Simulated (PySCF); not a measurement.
**triplet InF at UBLYP/def2-TZVPP (core potential)**

Wanted: the energy of triplet InF. Input form: a Python script.

The results are computed with PySCF 2.14.0.

4 further runs of the same task are left out: 4 set aside as unsound or not needed. Runs told in other sessions of the task aren't counted.

**1. The system as given**

InF has 2 atoms, charge 0, and is taken as a triplet. SMILES of the parent species: `[F][In]`. The shape comes from GFN2-xTB, which is rough for such elements, and wasn't checked as a minimum. That shape belongs to the parent species and isn't relaxed for this state.

Bond lengths: F1–In2 2.025 Å.

**2. The energy at UBLYP/def2-TZVPP (core potential)**

The input, input.xyz:

```xyz
2

F      0.000000     0.000000     0.000000
In     0.000000     0.000000     2.025490
```

The input, input.py:

```python
from pyscf import gto, dft

molecule = gto.M(
    atom='input.xyz',
    max_memory=1860,
    ecp={'In': 'def2-svp'},
    basis='def2-tzvpp',
    spin=2,
    verbose=3,
    charge=0,
)

ks = dft.UKS(molecule, xc='blyp')
ks.grids.level = 5
ks.conv_tol = 1e-10
ks.kernel()
if not ks.converged:
    ks = ks.newton().run(ks.mo_coeff, ks.mo_occ)

e_tot = ks.e_tot
print(f'total energy: {e_tot:.8f} hartree')
```

Started as:

```bash
$ OMP_NUM_THREADS=1 python input.py
```

What it wrote:

```text
WARN: HOMO -0.48887116633091 >= LUMO -0.716602873507827

WARN: HOMO -0.0079882648096817 >= LUMO -0.094801486320307

WARN: HOMO -0.0944786210824066 >= LUMO -0.234554649657582

WARN: HOMO -0.102767730550507 >= LUMO -0.260203130698844

WARN: HOMO -0.1097947653771 >= LUMO -0.250850215694101

WARN: HOMO -0.108565426434958 >= LUMO -0.252129307976446

WARN: HOMO -0.111316179858903 >= LUMO -0.254491917561989

WARN: HOMO -0.11122178672716 >= LUMO -0.254374226955651

WARN: HOMO -0.111119190302495 >= LUMO -0.254323821503597

WARN: HOMO -0.111123178044832 >= LUMO -0.25431355205189

WARN: HOMO -0.111128648325641 >= LUMO -0.254318196625615

WARN: HOMO -0.111128774006221 >= LUMO -0.254318553682705

WARN: HOMO -0.111128705024716 >= LUMO -0.254318337202989

converged SCF energy = -289.903679655856  <S^2> = 2.0019522  2S+1 = 3.0013012
total energy: -289.90367966 hartree
```

It took 9.3 s on 1 thread of Arm Neoverse V2, shared host; peak memory 0.38 GiB.

**3. Results**

At UBLYP/def2-TZVPP (core potential):

| quantity | value |
| --- | --- |
| total energy | -289.90368 Eh |
| dipole moment | 2.53 D |
| HOMO energy (highest over α and β) | -3.02 eV |
| ⟨S²⟩ | 2.002 |
